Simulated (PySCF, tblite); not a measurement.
**C₄H₆GeSSe: geometry, infrared bands and NMR shifts**

What infrared bands and NMR shifts should C₄H₆GeSSe (`C#CCC(=S)[Se][GeH3]`) show?

The runs use tblite 0.8.0 and PySCF 2.14.0, with density-fitted response routines of our own; the level of theory stands in each step. All values are computed, except where a source is named. Atoms are numbered from 0 throughout.

## Step 1: Starting geometry

13 atoms, charge 0, multiplicity 1; geometry from: force field or distance geometry start.

Bonds of the start (Å): C0–C1 1.20, C1–C2 1.47, C2–C3 1.52, C3–S4 1.42, C3–Se5 1.93, Se5–Ge6 2.36, C0–H7 1.07, C2–H8 1.11, C2–H9 1.12, Ge6–H10 1.54, Ge6–H11 1.55, Ge6–H12 1.56.

## Step 2: Relaxing the molecule with GFN2-xTB

What the job is given:

```
{"job": {"kind": "relax", "xc": "GFN2-xTB", "basis": "xTB"}, "charge": 0, "multiplicity": 1}
C      1.825500     1.486400     0.966400
C      1.550000     0.350700     0.678300
C      1.242300    -1.049100     0.351300
C      0.342800    -1.098400    -0.872800
S      0.866200    -0.849300    -2.171900
Se    -1.482000    -1.699700    -0.687300
Ge    -2.202100     0.511800    -0.293300
H      2.052300     2.497700     1.216300
H      2.177400    -1.616400     0.174100
H      0.709500    -1.505000     1.219600
H     -1.781900     1.406700    -1.480000
H     -3.749400     0.525700    -0.141400
H     -1.555000     1.039300     1.022900
```

Run with:

```
$ OMP_NUM_THREADS=1 python probes_run.py task.json out
```

One launch serves the whole session: the jobs run in the order shown.

The log of the run:

```text
step      E/eV     max force
  0    -539.75009   14.474
  1    -540.37125    5.811
  2    -540.76707    3.498
  3    -540.88618    3.198
  4    -540.97174    0.722
  5    -540.98377    1.198
  6    -541.00435    0.726
  7    -541.01197    0.299
  8    -541.01572    0.163
  9    -541.01735    0.142
 10    -541.02056    0.195
 11    -541.02274    0.179
 12    -541.02479    0.162
 13    -541.02617    0.130
 14    -541.02726    0.106
 15    -541.02802    0.075
 16    -541.02872    0.097
 17    -541.02946    0.101
 18    -541.03013    0.093
 19    -541.03064    0.056
 20    -541.03102    0.064
 21    -541.03139    0.076
 22    -541.03177    0.065
 23    -541.03209    0.050
 24    -541.03235    0.047
 25    -541.03262    0.050
 26    -541.03291    0.074
 27    -541.03322    0.072
 28    -541.03353    0.062
 29    -541.03389    0.071
 30    -541.03430    0.062
 31    -541.03470    0.062
 32    -541.03504    0.055
 33    -541.03536    0.058
 34    -541.03580    0.068
 35    -541.03644    0.090
 36    -541.03716    0.090
 37    -541.03779    0.087
 38    -541.03837    0.082
 39    -541.03894    0.089
 40    -541.03945    0.064
 41    -541.03983    0.049
 42    -541.04009    0.051
 43    -541.04035    0.050
 44    -541.04079    0.067
 45    -541.04158    0.085
 46    -541.04283    0.129
 47    -541.04429    0.119
 48    -541.04608    0.196
 49    -541.04796    0.196
 50    -541.04983    0.264
 51    -541.05237    0.178
 52    -541.05604    0.146
 53    -541.06074    0.253
 54    -541.06580    0.238
 55    -541.06899    0.402
 56    -541.07511    0.329
 57    -541.07829    0.173
 58    -541.08186    0.166
 59    -541.08401    0.281
 60    -541.08699    0.357
 61    -541.09157    0.319
 62    -541.09520    0.207
 63    -541.10046    0.241
 64    -541.10178    0.504
 65    -541.10669    0.129
 66    -541.10807    0.191
 67    -541.10916    0.088
 68    -541.10999    0.108
 69    -541.11033    0.069
 70    -541.11079    0.061
 71    -541.11120    0.065
 72    -541.11159    0.068
 73    -541.11187    0.038
 74    -541.11208    0.042
 75    -541.11230    0.041
 76    -541.11261    0.049
 77    -541.11295    0.053
 78    -541.11323    0.041
 79    -541.11345    0.047
 80    -541.11375    0.054
 81    -541.11413    0.052
 82    -541.11455    0.073
 83    -541.11495    0.079
 84    -541.11536    0.064
 85    -541.11586    0.074
 86    -541.11646    0.070
 87    -541.11702    0.060
 88    -541.11752    0.075
 89    -541.11803    0.057
 90    -541.11864    0.094
 91    -541.11935    0.080
 92    -541.12029    0.088
 93    -541.12155    0.082
 94    -541.12347    0.143
 95    -541.12660    0.245
 96    -541.13037    0.391
 97    -541.13597    0.334
 98    -541.14339    0.561
 99    -541.12765    0.561
100    -541.15075    0.249
101    -541.15446    0.459
102    -541.16101    0.246
103    -541.17512    0.196
104    -541.18418    0.281
105    -541.18881    0.680
106    -541.19663    0.612
107    -541.20339    0.201
108    -541.20852    0.266
109    -541.21264    0.495
110    -541.21618    0.172
111    -541.21955    0.164
112    -541.22384    0.425
113    -541.23045    0.308
114    -541.23742    0.189
115    -541.24274    0.254
116    -541.24720    0.214
117    -541.24740    0.394
118    -541.25098    0.114
119    -541.25273    0.107
120    -541.25377    0.081
121    -541.25556    0.144
122    -541.25649    0.127
123    -541.25757    0.117
124    -541.25875    0.101
125    -541.25958    0.060
126    -541.26007    0.047
127    -541.26030    0.028
128    -541.26041    0.024
129    -541.26046    0.024
130    -541.26051    0.022
131    -541.26059    0.021
132    -541.26072    0.027
133    -541.26086    0.031
134    -541.26103    0.040
135    -541.26121    0.055
136    -541.26142    0.052
137    -541.26165    0.049
138    -541.26198    0.055
139    -541.26278    0.101
140    -541.26238    0.535
141    -541.26594    0.201
142    -541.26997    0.234
143    -541.26074    0.251
144    -541.26973    0.249
145    -541.26082    0.240
146    -541.23111    1.066
147    -541.26282    0.145
148    -541.26517    0.090
149    -541.27483    0.309
150    -541.26246    0.185
151    -541.24859    0.549
152    -541.25699    0.236
153    -541.24481    0.700
154    -541.26215    0.115
155    -541.26475    0.085
156    -541.27704    0.164
157    -541.26383    0.108
158    -541.23926    0.860
159    -541.26480    0.050
160    -541.26746    0.091
161    -541.25430    0.435
162    -541.26740    0.093
163    -541.27876    0.418
164    -541.26107    1.343
165    -541.28769    0.379
166    -541.29325    0.362
167    -541.30664    0.850
168    -541.31396    0.303
169    -541.31984    0.324
170    -541.32652    0.478
171    -541.33757    0.575
172    -541.34568    0.346
173    -541.35476    0.584
174    -541.36423    0.534
175    -541.37512    0.244
176    -541.37760    0.282
177    -541.38029    0.174
178    -541.38188    0.148
179    -541.38362    0.135
180    -541.38569    0.089
181    -541.38696    0.088
182    -541.38762    0.072
183    -541.38823    0.138
184    -541.38875    0.120
185    -541.38918    0.075
186    -541.38954    0.045
187    -541.38983    0.045
188    -541.39008    0.050
189    -541.39022    0.050
190    -541.39029    0.044
191    -541.39034    0.039
192    -541.39038    0.033
193    -541.39041    0.033
194    -541.39045    0.031
195    -541.39048    0.028
196    -541.39051    0.023
197    -541.39054    0.016
198    -541.39056    0.011
199    -541.39058    0.007
```

Relaxation path: (not every step is listed) (the energy doesn't fall at every step)

| step | energy from step 0 (eV) | largest force (eV/Å) |
| --- | --- | --- |
| 0 | 0.0000 | 14.4740 |
| 1 | -0.6212 | 5.8113 |
| 2 | -1.0170 | 3.4978 |
| 3 | -1.1361 | 3.1984 |
| 4 | -1.2216 | 0.7221 |
| 5 | -1.2337 | 1.1982 |
| 6 | -1.2543 | 0.7262 |
| 7 | -1.2619 | 0.2986 |
| 8 | -1.2656 | 0.1629 |
| 26 | -1.2828 | 0.0740 |
| 44 | -1.2907 | 0.0668 |
| 62 | -1.3451 | 0.2074 |
| 80 | -1.3637 | 0.0540 |
| 98 | -1.3933 | 0.5605 |
| 116 | -1.4971 | 0.2140 |
| 134 | -1.5109 | 0.0399 |
| 152 | -1.5069 | 0.2356 |
| 170 | -1.5764 | 0.4785 |
| 188 | -1.6400 | 0.0504 |
| 194 | -1.6404 | 0.0314 |
| 195 | -1.6404 | 0.0281 |
| 196 | -1.6404 | 0.0228 |
| 197 | -1.6404 | 0.0163 |
| 198 | -1.6405 | 0.0110 |
| 199 | -1.6405 | 0.0067 |

Distances of close pairs at the start and the end, largest changes first:

| bond | before (Å) | after (Å) | change (Å) |
| --- | --- | --- | --- |
| C3–S4 | 1.423 | 1.632 | +0.209 |
| Ge6–H11 | 1.555 | 1.496 | -0.059 |
| Ge6–H12 | 1.559 | 1.505 | -0.054 |
| Ge6–H10 | 1.545 | 1.495 | -0.049 |
| C3–Se5 | 1.930 | 1.891 | -0.039 |
| C1–C2 | 1.470 | 1.449 | -0.021 |
| C2–C3 | 1.520 | 1.501 | -0.019 |
| C2–H9 | 1.116 | 1.098 | -0.018 |

The final coordinates are the input of the step that follows.

## Step 3: Vibrational analysis with GFN2-xTB

What the job is given:

```
{"job": {"kind": "ir", "xc": "GFN2-xTB", "basis": "xTB"}, "charge": 0, "multiplicity": 1}
C      2.617752     0.831387     1.710635
C      2.117915    -0.026890     1.042185
C      1.490365    -1.031299     0.207208
C      0.188938    -0.554890    -0.370043
S     -0.226391    -0.889107    -1.912294
Se    -0.948179     0.400433     0.800451
Ge    -2.655203     0.671788    -0.786955
H      3.075107     1.568156     2.300889
H      2.160738    -1.322323    -0.606536
H      1.289841    -1.920559     0.819257
H     -2.178149     1.479443    -1.951211
H     -3.214875    -0.647808    -1.214576
H     -3.722248     1.442154    -0.056737
```

The log of the run:

```text
mode    cm-1     km/mol
  1      11.8      0.31
  2      50.5      1.91
  3      99.7      1.93
  4     113.0      5.63
  5     222.0      3.00
  6     245.3      3.99
  7     250.9      0.49
  8     278.6      7.93
  9     283.1      0.68
 10     346.9      0.29
 11     450.4      5.57
 12     460.9     38.82
 13     486.2     52.06
 14     509.0      4.33
 15     640.6     22.18
 16     667.1     46.77
 17     710.6    544.32
 18     806.3     93.23
 19     838.9    112.54
 20     854.2     41.96
 21     977.0    102.38
 22     999.7     24.44
 23    1114.7     16.35
 24    1160.5     55.58
 25    1271.1     29.71
 26    1400.7     11.98
 27    1934.2    117.65
 28    2022.9    339.85
 29    2051.6    335.06
 30    2284.7      5.56
 31    2898.3      5.82
 32    2960.6      6.44
 33    3397.2     12.28
```

The strongest bands and the atoms that carry them (share of the mass-weighted mode):

| cm⁻¹ | km/mol | atoms |
| --- | --- | --- |
| 711 | 544.3 | H12 34 %, H10 31 %, H11 31 % |
| 806 | 93.2 | H10 43 %, H11 42 %, H12 14 % |
| 839 | 112.5 | H12 52 %, H11 24 %, H10 22 % |
| 977 | 102.4 | C2 35 %, C3 31 %, H8 17 % |
| 1160 | 55.6 | C3 51 %, H9 38 % |
| 1934 | 117.7 | H12 60 %, H11 21 %, H10 19 % |
| 2023 | 339.9 | H12 38 %, H11 36 %, H10 24 % |
| 2052 | 335.1 | H10 56 %, H11 43 % |

## Step 4: Shielding tensors: PBE0/pcSseg-1

Same as in step 3 but for these lines:

```diff
@@ -1,2 +1,2 @@
-{"job": {"kind": "ir", "xc": "GFN2-xTB", "basis": "xTB"}, "charge": 0, "multiplicity": 1}
+{"job": {"kind": "nmr", "xc": "PBE0", "basis": "pcSseg-1"}, "charge": 0, "multiplicity": 1}
 C      2.617752     0.831387     1.710635
```

With the program's defaults for keys left out, this is: GIAO PBE0/pcSseg-1 NMR shielding, non-relativistic, gas phase.

The log of the run:

```text
coarse grid: 56616 points
cycle   1  E = -5031.2222174776  dE = -7.151e-01  |g| = 1.138e+00  |ddm| = 4.016e+00
cycle   2  E = -5031.1122374448  dE =  1.100e-01  |g| = 1.168e+00  |ddm| = 1.590e+00
cycle   3  E = -5031.2632557910  dE = -1.510e-01  |g| = 4.453e-01  |ddm| = 1.452e+00
cycle   4  E = -5031.3145073667  dE = -5.125e-02  |g| = 1.488e-01  |ddm| = 6.568e-01
cycle   5  E = -5031.3189427859  dE = -4.435e-03  |g| = 3.722e-02  |ddm| = 1.462e-01
cycle   6  E = -5031.3192510110  dE = -3.082e-04  |g| = 1.658e-02  |ddm| = 5.531e-02
cycle   7  E = -5031.3193160052  dE = -6.499e-05  |g| = 2.628e-03  |ddm| = 1.421e-02
cycle   8  E = -5031.3193171023  dE = -1.097e-06  |g| = 9.365e-04  |ddm| = 3.596e-03
final grid: 114928 points
cycle   9  E = -5031.3193378526  dE =  3.924e-07  |g| = 1.535e-03  |ddm| = 4.079e-03
cycle  10  E = -5031.3193364439  dE =  1.409e-06  |g| = 2.683e-03  |ddm| = 5.779e-03
cycle  11  E = -5031.3193385466  dE = -2.103e-06  |g| = 2.284e-04  |ddm| = 3.701e-03
cycle  12  E = -5031.3193385590  dE = -1.244e-08  |g| = 6.261e-05  |ddm| = 2.569e-04
cycle  13  E = -5031.3193385600  dE = -9.668e-10  |g| = 5.527e-06  |ddm| = 6.469e-05
converged SCF energy = -5031.3193385600

GIAO shielding tensors (ppm)
atom      isotropic    diamagn.    paramagn.     s11        s22        s33       span
  0 C      103.314     256.356    -153.042     33.340     38.864    237.737    204.397
  1 C      102.105     264.691    -162.586     -1.113     14.028    293.401    294.514
  2 C      139.703     245.564    -105.862    120.341    124.718    174.049     53.708
  3 C      -85.437     259.609    -345.046   -241.084   -131.963    116.737    357.821
  4 S     -421.691    1057.959   -1479.650  -1396.205   -310.931    442.062   1838.267
  5 Se    1105.682    2999.353   -1893.671     39.640   1048.018   2229.389   2189.749
  6 Ge    1540.482    2754.310   -1213.828   1401.567   1584.466   1635.414    233.847
  7 H       29.660      33.805      -4.145     24.568     25.216     39.195     14.627
  8 H       27.263      27.202       0.061     21.911     28.449     31.429      9.518
  9 H       27.544      26.125       1.419     24.769     26.263     31.599      6.830
 10 H       27.240      28.430      -1.190     20.280     22.137     39.304     19.024
 11 H       27.246      28.470      -1.224     20.272     22.112     39.354     19.083
 12 H       27.196      28.021      -0.825     20.309     21.557     39.722     19.414
```

Wall time 63 s (1 thread of Arm Neoverse V1, shared host); peak memory 0.9 GiB.

Shifts follow as δ = σ(reference) − σ, with reference shieldings (ppm) from runs at the same level and on the same kind of geometry: 1H TMS 31.72, 13C TMS 186.9, 77Se Me2Se 1758, 33S CS2 504, 73Ge GeMe4 1331. The references are single molecules in the gas phase. Atoms listed in one row are averaged.

| atoms | environment | σ (ppm) | δ (ppm) |
| --- | --- | --- | --- |
| C3 | thiocarbonyl carbon | -85.4 | 272.4 |
| C1 | alkyne carbon | 102.1 | 84.8 |
| C0 | terminal alkyne carbon | 103.3 | 83.6 |
| C2 | propargylic sp3 CH2 | 139.7 | 47.2 |
| H10, H11, H12 | hydrogen on a germanium bonded to Se | 27.23 | 4.49 |
| H8, H9 | hydrogen on a propargylic sp3 CH2 | 27.40 | 4.31 |
| H7 | hydrogen on a terminal alkyne carbon | 29.66 | 2.06 |
| S4 | thione sulfur | -422 | 925 |
| Se5 | selenium bonded to C, Ge | 1106 | 653 |
| Ge6 | germanium bonded to Se, 3 H | 1540 | -210 |

Charges from the same density, by scheme (e):

| atoms | Mulliken | IAO | Hirshfeld | ESP fit |
| --- | --- | --- | --- | --- |
| C0 | -0.33 | -0.23 | -0.11 | -0.56 |
| C1 | 0.12 | -0.04 | -0.05 | 0.22 |
| C2 | 0.01 | -0.28 | -0.06 | -0.27 |
| C3 | -0.40 | -0.19 | 0.01 | 0.02 |
| S4 | -0.02 | -0.07 | -0.09 | -0.15 |
| Se5 | -0.09 | 0.05 | 0.02 | -0.06 |
| Ge6 | 0.22 | 0.38 | 0.25 | 0.18 |

Mayer bond orders: C0–C1 2.57, C1–C2 1.04, C2–C3 0.96, C3–S4 1.76, C3–Se5 1.09, Se5–Ge6 0.86.

## Step 5: Summary of results

| quantity | value |
| --- | --- |
| strongest single infrared mode (GFN2-xTB) | 711 cm⁻¹, 544 km/mol |
| zero-point energy (GFN2-xTB) | 46.9 kcal/mol |
| 13C shifts against TMS (PBE0/pcSseg-1) | 272.4, 84.8, 83.6, 47.2 ppm |
| 1H shifts against TMS (PBE0/pcSseg-1, means over atoms taken as alike) | 4.49, 4.31, 2.06 ppm |
| 33S shifts against CS2 (PBE0/pcSseg-1) | 925 ppm |
| 77Se shifts against Me2Se (PBE0/pcSseg-1) | 653 ppm |
| 73Ge shifts against GeMe4 (PBE0/pcSseg-1) | -210 ppm |

Relaxing lowered the energy by 1.640 eV in 199 steps; the close pair that moved most is C3–S4, from 1.423 to 1.632 Å. No mode is imaginary among the 33: a minimum at this level. The strongest single mode, at 711 cm⁻¹, has its largest shares on H12, H10 and H11 (the list is cut at 3 atoms). GFN2-xTB is a fitted tight-binding method: band positions and strengths are rough. Its intensities can rank the bands wrongly. The most deshielded carbon is C3 (thiocarbonyl carbon), at 272.4 ppm: low-lying n→π* states of the double bond to the heteroatom give a large paramagnetic term (-345 ppm). At PBE0/pcSseg-1: The largest span, 2190 ppm, is at Se5, where the paramagnetic term is -1894 ppm. Spin-orbit coupling is left out, which matters for shieldings and couplings at and beside the heavy atoms.
